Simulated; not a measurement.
# LiAuS2 (NaFeO2 type): one cell under locks on the spin

Aim: hold or release the moments of LiAuS2 (NaFeO2 type) in several ways at one fixed cell, and compare the energies. Cell and atoms stay fixed. The start comes from a prototype table, not from a measured structure.

Program: an electronic-structure code. Level of theory: DFT LDA+U (U_eff = 2 eV on Au d), plane waves, PAW, no spin–orbit coupling unless a run says so. These are calculated values, not measurements.

## Step 1: The starting structure

The structure is trigonal, space group R-3m (No. 166). Conventional cell: a = 3.817 Å, b = 3.817 Å, c = 20.784 Å, α = 90.00°, β = 90.00°, γ = 120.00°. Li (site symmetry -3m) is surrounded by 6 S at 3.03 Å. Au (site symmetry -3m) is surrounded by 6 S at 2.60 Å. S (site symmetry 3m) is surrounded by 3 Au at 2.60 Å and 3 Li at 3.03 Å.

As a file:

```xyz
4
Lattice="1.9084 1.1018 6.9281 -1.9084 1.1018 6.9281 0.0000 -2.2036 6.9281" Properties=species:S:1:pos:R:3 pbc="T T T"
Li    0.0000    0.0000   10.3922
Au    0.0000    0.0000    0.0000
S     0.0000    0.0000    5.5432
S     0.0000    0.0000   15.2412
```

The runs: ferromagnetic start, free, symmetry kept, no search; ferromagnetic start, free, natural orbitals of the symmetric run filled by rank; ferromagnetic start, free, default search; site moments held (series factor 0.6; the input gives the size); total moment locked, 1.00 μB per cell.

## Step 2: Ferromagnetic start, free, symmetry kept, no search

Contents of input.yaml:

```yaml
crystal:
  lattice:
    - [1.90837258, 1.10179942, 6.9281207]
    - [-1.90837258, 1.10179942, 6.9281207]
    - [0.0, -2.20359885, 6.9281207]
  atoms:
    - { symbol: Li, position: [0.5, 0.5, 0.5] }
    - { symbol: Au, position: [0.0, 0.0, 0.0], spin: 2.0 }
    - { symbol: S, position: [0.2667, 0.2667, 0.2667] }
    - { symbol: S, position: [0.7333, 0.7333, 0.7333] }
basis:
  ecutwfc: 420
  ecutrho_ratio: 4
kpoints:
  mp_grid: { grid: [6, 6, 6] }
hamiltonian:
  xc: lda
  hubbard: { sites: [{ site: 1, l: d, u_eff: 2.0 }] }
scf:
  occupations: { method: gaussian, width: 0.05 }
  lower_state_search: "off"
  max_iter: 150
output:
  forces: true
  stress: true
  eigenvalues: true
  populations: true
  hubbard: { sites: [{ site: 1, l: d }] }
magnetization:
  spin_polarized: true
```

Launch:

```console
$ dft run input.yaml --threads 2 --pin off --max-ram 3072MiB --backend cpu --events-out ev --progress --plain --runs-dir out
```

The log of the run, cut to the lines that bear on the results:

```text
Warning: RAYON_NUM_THREADS=2 ignored (pool sized by the plan → 2); use --threads N
[...]
Li: projections on atomic orbitals take those of the free atom 1s2 2s1, of charge +0.00 (hamiltonian.pseudopotentials.projection_atoms); the dataset's partial waves leave at most 8.9e-11 of an orbital's norm unspanned inside its sphere
Au: projections on atomic orbitals take those of the free atom [Kr 4d10 4f14] 5s2 5p6 5d10 6s1, of charge +0.00 (hamiltonian.pseudopotentials.projection_atoms); the dataset's partial waves leave at most 9.9e-5 of an orbital's norm unspanned inside its sphere
S: projections on atomic orbitals take those of the free atom [Ne] 3s2 3p4, of charge +0.00 (hamiltonian.pseudopotentials.projection_atoms); the dataset's partial waves leave at most 1.6e-7 of an orbital's norm unspanned inside its sphere
[...]
Pseudopotentials: kind: paw
[...]
WARN: the starting moments were not kept: the SCF closed with an absolute magnetisation of 1.7e-4 μB, where they sum to 2 μB in size (1 site). That is at most 0.1 of that sum. Measured as dr2_m measures the in/out step, that magnetisation stands 3.3e-9 eV from none, at or under the [...]
  P = ⅓ Tr σ = -9.2151 GPa (-92.151 kbar)
--- Band table (eV; the first three rows and the last of 64) ---
[... band rows left out ...]
[...]
Occupation matrices written to <dir>
--- Löwdin populations: 4 sites ---
  site symbol       q [e]    m [muB]
     0     Li      2.4120    -0.0000
     1     Au     18.2797     0.0000
     2      S      6.5313     0.0001
     3      S      6.5313     0.0001
  spilling = 0.007227 (of n_electrons = 34.000000)
--- Occupation matrices: 1 shell (run DFT+U table (all-electron-ortho-atomic); ε = 1.43e-4) ---
  Au1 d_5D: site group D3d (-3m)
  Au1 d_5D up     Tr n = 4.7467  λ = 0.884 0.884 0.992 0.992 0.993  [2× xz 0.32 (Eg 1.00) Eg(1.00) | 2× x2-y2 0.32 (T2g 1.00) Eg(1.00) | z2 1.00 (T2g 1.00) A1g(1.00)]
  Au1 d_5D dn     Tr n = 4.7467  λ = 0.884 0.884 0.992 0.992 0.993  [2× xz 0.32 (Eg 1.00) Eg(1.00) | 2× x2-y2 0.32 (T2g 1.00) Eg(1.00) | z2 1.00 (T2g 1.00) A1g(1.00)]
  Tr n, λ and their labels are of the run-group-symmetrised matrices; stabiliser: 12 of 24 elements of G0×{1,Θ} (closed), max defect 4.3e-15 at τ = 3.0e-5
```

It took 7 s on 2 threads of Intel Xeon Platinum 8488C (Sapphire Rapids), shared host; peak memory 0.52 GiB.

It ends with no gap, pressure -9.2 GPa, no moment over 0.05 μB in any sphere, largest force component 0.24 eV/Å, 12 symmetry operations imposed.

How the shells are filled (orbitals counted by the eigenvalues of the occupation matrices):

```
         shell  channel  electrons  over 0.8  0.2 to 0.8  under 0.2
Au 5d (atom 2)       up       4.75         5           0          0
Au 5d (atom 2)     down       4.75         5           0          0
```

(Continued in part 2 of 3.)
